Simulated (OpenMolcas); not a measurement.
# A workflow on C7H9N (o-toluidine)

Aim: a single-point energy (singlet C7H9N, HF/ANO-RCC-VDZP), then a single-point energy (singlet C7H9N, CASSCF(8,8)/ANO-RCC-VDZP), then a single-point energy (singlet C7H9N, CASPT2(8,8)/ANO-RCC-VDZP), then a single-point energy (doublet C7H9N+, CASPT2(7,8)/ANO-RCC-VDZP) of C7H9N. 

Program for the calculation: OpenMolcas 26.06.

### 1 The molecule

The species is C7H9N (17 atoms), meant as a singlet with charge 0. SMILES: `Cc1ccccc1N`. Geometry: relaxed at GFN2-xTB. This is one conformer, not always the lowest.

Some bond lengths: C1–C2 1.501 Å, C2–C3 1.384 Å, C3–C4 1.385 Å, C4–C5 1.383 Å, C5–C6 1.381 Å, C2–C7 1.403 Å, C6–C7 1.393 Å, C7–N8 1.386 Å, C1–H9 1.092 Å, C1–H10 1.087 Å, C1–H11 1.090 Å, C3–H12 1.081 Å, C4–H13 1.079 Å, C5–H14 1.080 Å, C6–H15 1.081 Å, N8–H16 1.008 Å. Some angles: C1–C2–C3 120.8°, C1–C2–C7 120.3°, C3–C2–C7 118.8°, C2–C3–C4 121.6°, C3–C4–C5 119.4°, C4–C5–C6 120.0°, C5–C6–C7 120.9°, C2–C7–C6 119.3°, C2–C7–N8 120.8°, C6–C7–N8 119.8°.

### 2 The energy at HF/ANO-RCC-VDZP (DKH2, RICD fitting) (run 1)

File step1.inp:

```
* C7H9N Hartree-Fock

&GATEWAY
  Coord
  17
  angstrom
  C        1.340200      -1.356960       0.958060
  C        0.595240      -0.327200       0.158750
  C        1.262530       0.503050      -0.725650
  C        0.589850       1.452470      -1.476740
  C       -0.781490       1.576420      -1.345170
  C       -1.466290       0.762560      -0.464390
  C       -0.794730      -0.192470       0.296360
  N       -1.511020      -1.044010       1.122210
  H        1.248030      -1.163330       2.028760
  H        2.396680      -1.343510       0.703100
  H        0.948470      -2.354250       0.758120
  H        2.334090       0.403240      -0.829800
  H        1.133570       2.088340      -2.158840
  H       -1.320900       2.310790      -1.925420
  H       -2.538090       0.857720      -0.356970
  H       -2.435510      -0.726390       1.366240
  H       -1.000650      -1.446450       1.891380
  Basis=ANO-RCC-VDZP
  Group=NoSym
  RICD

&SEWARD

&SCF
  PrOrbitals=1 1
```

The run is started by

```console
$ export MOLCAS_MEM=1860
$ pymolcas step1.inp > step1.log
```

Output:

```text
--- Start Module: gateway ---
[...]
--- Stop Module: gateway /rc=_RC_ALL_IS_WELL_ ---
--- Start Module: seward ---
[...]
      Basis functions          157
--- Stop Module: seward /rc=_RC_ALL_IS_WELL_ ---
[...]
--- Start Module: scf ---
[...]
       Convergence after  12 Iterations
[...]
::    Total SCF energy                               -325.0057213306
[...]
      Total spin, S                                     0.0000000000
[...]
      Total electronic charge=   58.000000
      Total            charge=   -0.000000
[...]
      Dipole Moment (debye):
      Origin of the operator (angstrom)=   -0.1069    0.1215   -0.1306
                   X= -3.4011E-01               Y= -2.2609E-01               Z=  1.4895E+00           Total=  1.5445E+00
      Quadrupole Moment (debye*angstrom):
[...]
--- Stop Module: scf /rc=_RC_ALL_IS_WELL_ ---
[...]
```

It took 21 s on 1 thread of Arm Neoverse V1, shared host; peak memory 0.11 GiB.

### 3 A single-point energy at CASSCF(8,8)/ANO-RCC-VDZP (DKH2, RICD fitting) (run 2)

File step2.input:

```
>>> EXPORT MOLCAS_PRINT=2

&GATEWAY
  Coord
  17
  angstrom
  C        1.340200      -1.356960       0.958060
  C        0.595240      -0.327200       0.158750
  C        1.262530       0.503050      -0.725650
  C        0.589850       1.452470      -1.476740
  C       -0.781490       1.576420      -1.345170
  C       -1.466290       0.762560      -0.464390
  C       -0.794730      -0.192470       0.296360
  N       -1.511020      -1.044010       1.122210
  H        1.248030      -1.163330       2.028760
  H        2.396680      -1.343510       0.703100
  H        0.948470      -2.354250       0.758120
  H        2.334090       0.403240      -0.829800
  H        1.133570       2.088340      -2.158840
  H       -1.320900       2.310790      -1.925420
  H       -2.538090       0.857720      -0.356970
  H       -2.435510      -0.726390       1.366240
  H       -1.000650      -1.446450       1.891380
  Basis
  ANO-RCC-VDZP
  Group
  NoSym
  RICD

&SEWARD

&RASSCF
  FileOrb
  $CurrDir/step1.ScfOrb
  Spin
  1
  Nactel
  8 0 0
  Inactive
  25
  Ras2
  8
  OrbListing
  Nothing
  OrbAppear
  Compact
```

The run is started by

```console
$ export MOLCAS_MEM=1860
$ pymolcas step2.input > step2.log
```

Output:

```text
--- Start Module: gateway ---
[...]
--- Stop Module: gateway /rc=_RC_ALL_IS_WELL_ ---
--- Start Module: seward ---
[...]
      Basis functions          157
--- Stop Module: seward /rc=_RC_ALL_IS_WELL_ ---
[...]
--- Start Module: rasscf ---
[...]
      Number of active orbitals                  8
[...]
      Spin quantum number                      0.0
[...]
      Active orbitals                            8
[...]
      Number of CSFs                          1764
[...]
      Number of root(s) required                 1
[...]
 ###    WARNING: Large orbital rotation.                                     ###
 ###############################################################################
      Molecular orbital  32 of symmetry 1 MO space 2  weight is    0.198774
[...]
 ###    WARNING: Large orbital rotation.                                     ###
 ###############################################################################
      Molecular orbital  36 of symmetry 1 MO space 3  weight is    0.416380
[...]
 ###    WARNING: Large orbital rotation.                                     ###
 ###############################################################################
      Molecular orbital  31 of symmetry 1 MO space 2  weight is    0.425127
[...]
      Convergence after 24 iterations
[...]
      printout of CI-coefficients larger than  0.05 for root  1
      energy=    -325.100280
      conf/sym  11111111     Coeff  Weight
             1  22220000   0.94203 0.88742
            27  22200002  -0.13259 0.01758
            33  22ud0020  -0.05174 0.00268
            36  22ud00ud   0.07379 0.00545
            45  2u2d0u0d  -0.09391 0.00882
            63  22020020  -0.11233 0.01262
[...]
      Natural orbitals and occupation numbers for root  1
      sym 1:   1.982336   1.963401   1.913355   1.907137   0.017646   0.034295   0.087391   0.094440
      ************************************************************************************************************************
      *                                                    Final results                                                     *
[...]
::    RASSCF root number  1 Total energy:   -325.10028004
[...]
      Total electronic charge=   58.000000
      Total            charge=   -0.000000
[...]
      Dipole Moment (debye):
      Origin of the operator (angstrom)=   -0.1069    0.1215   -0.1306
                   X= -2.0833E-01               Y= -5.3751E-02               Z=  1.3172E+00           Total=  1.3346E+00
      Quadrupole Moment (debye*angstrom):
[...]
--- Stop Module: rasscf /rc=_RC_ALL_IS_WELL_ ---
[...]
```

It took 46 s on 1 thread of Arm Neoverse V1, shared host; peak memory 0.11 GiB.

Run 3 isn't shown in full; the table further down has it.

### 4 The doublet cation: a single-point energy at CASPT2(7,8)/ANO-RCC-VDZP (DKH2, RICD fitting, ipea shift 0.25 Eh, pt2 variant SS) (run 4)

File step4.inp:

```
* C7H9N CASPT2
&GATEWAY
Coord
17
angstrom
C        1.340200      -1.356960       0.958060
C        0.595240      -0.327200       0.158750
C        1.262530       0.503050      -0.725650
C        0.589850       1.452470      -1.476740
C       -0.781490       1.576420      -1.345170
C       -1.466290       0.762560      -0.464390
C       -0.794730      -0.192470       0.296360
N       -1.511020      -1.044010       1.122210
H        1.248030      -1.163330       2.028760
H        2.396680      -1.343510       0.703100
H        0.948470      -2.354250       0.758120
H        2.334090       0.403240      -0.829800
H        1.133570       2.088340      -2.158840
H       -1.320900       2.310790      -1.925420
H       -2.538090       0.857720      -0.356970
H       -2.435510      -0.726390       1.366240
H       -1.000650      -1.446450       1.891380
Basis=ANO-RCC-VDZP
Group=NoSym
RICD
&SEWARD
&RASSCF
FileOrb=$CurrDir/step2.RasOrb
Spin=2
Nactel=7 0 0
Inactive=25
Ras2=8
OrbListing=Nothing
OrbAppear=Compact
&CASPT2
Imaginary=0.2
```

The run is started by

```console
$ export MOLCAS_MEM=1860
$ pymolcas step4.inp > step4.log
```

Output:

```text
--- Start Module: gateway ---
[...]
--- Stop Module: gateway /rc=_RC_ALL_IS_WELL_ ---
[...]
      Basis functions          157
[...]
--- Start Module: rasscf ---
[...]
      Number of active orbitals                  8
[...]
      Spin quantum number                      0.5
[...]
      Active orbitals                            8
[...]
      Number of CSFs                          2352
[...]
      Number of root(s) required                 1
[...]
      Convergence after 15 iterations
[...]
      printout of CI-coefficients larger than  0.05 for root  1
      energy=    -324.836385
      conf/sym  11111111     Coeff  Weight
             1  222u0000   0.94664 0.89613
            12  22ud000u   0.08403 0.00706
            15  2u2d00u0   0.09689 0.00939
            28  2ud2000u  -0.08935 0.00798
            51  2u2u00d0   0.05519 0.00305
            80  22u000du   0.06798 0.00462
[...]
      Natural orbitals and occupation numbers for root  1
      sym 1:   1.983524   1.936995   1.904359   1.004662   0.015753   0.021299   0.047959   0.085448
      ************************************************************************************************************************
      *                                                    Final results                                                     *
[...]
::    RASSCF root number  1 Total energy:   -324.83638519
[...]
      Total electronic charge=   57.000000
      Total            charge=    1.000000
[...]
      Dipole Moment (debye):
      Origin of the operator (angstrom)=   -0.1069    0.1215   -0.1306
                   X= -9.5872E-01               Y=  4.9228E-01               Z=  9.6259E-01           Total=  1.4450E+00
      Center of Charge (angstrom)
[...]
--- Stop Module: rasscf /rc=_RC_ALL_IS_WELL_ ---
[...]
--- Start Module: caspt2 ---
[...]
      E2 (Variational):          -1.0198535412
      Total energy:            -325.8562387329
[...]
      Reference weight:           0.74572
[...]
::    CASPT2 Root  1     Total energy:   -325.85623873
[...]
--- Stop Module: caspt2 /rc=_RC_ALL_IS_WELL_ ---
[...]
```

It took 52 s on 1 thread of Arm Neoverse V1, shared host; peak memory 0.23 GiB.

### 5 All runs side by side

```tsv
run	level	active rule	inactive	partner	energy (Eh)	dipole moment (D) of the reference	wall time
1	HF/ANO-RCC-VDZP (DKH2, RICD fitting)	–	–	base	-325.005721	1.54	21 s
2	CASSCF(8,8)/ANO-RCC-VDZP (DKH2, RICD fitting)	frontier window	25	base	-325.100280	1.33	46 s
3	CASPT2(8,8)/ANO-RCC-VDZP (DKH2, RICD fitting, ipea shift 0.25 Eh, pt2 variant SS)	frontier window	25	base	-326.137396	1.33	41 s
4	CASPT2(7,8)/ANO-RCC-VDZP (DKH2, RICD fitting, ipea shift 0.25 Eh, pt2 variant SS)	frontier window	25	cation	-325.856239	–	52 s
```

### 6 Outcome

```
                                          quantity          value
                      doublet cation: total energy  -325.85624 Eh
vertical ionisation energy (to the doublet cation)       7.651 eV
```

What this shows: Removing an electron at fixed nuclei costs 7.65 eV (738 kJ/mol). Below the HF energy at the same shape and in the same basis (ANO-RCC-VDZP): CASSCF(8,8) -94.6 mEh; CASPT2(8,8) -1131.7 mEh. Active-space methods hold only the correlation inside their space unless a perturbation or CI step follows. All runs together took 2.7 min, the longest 52 s.
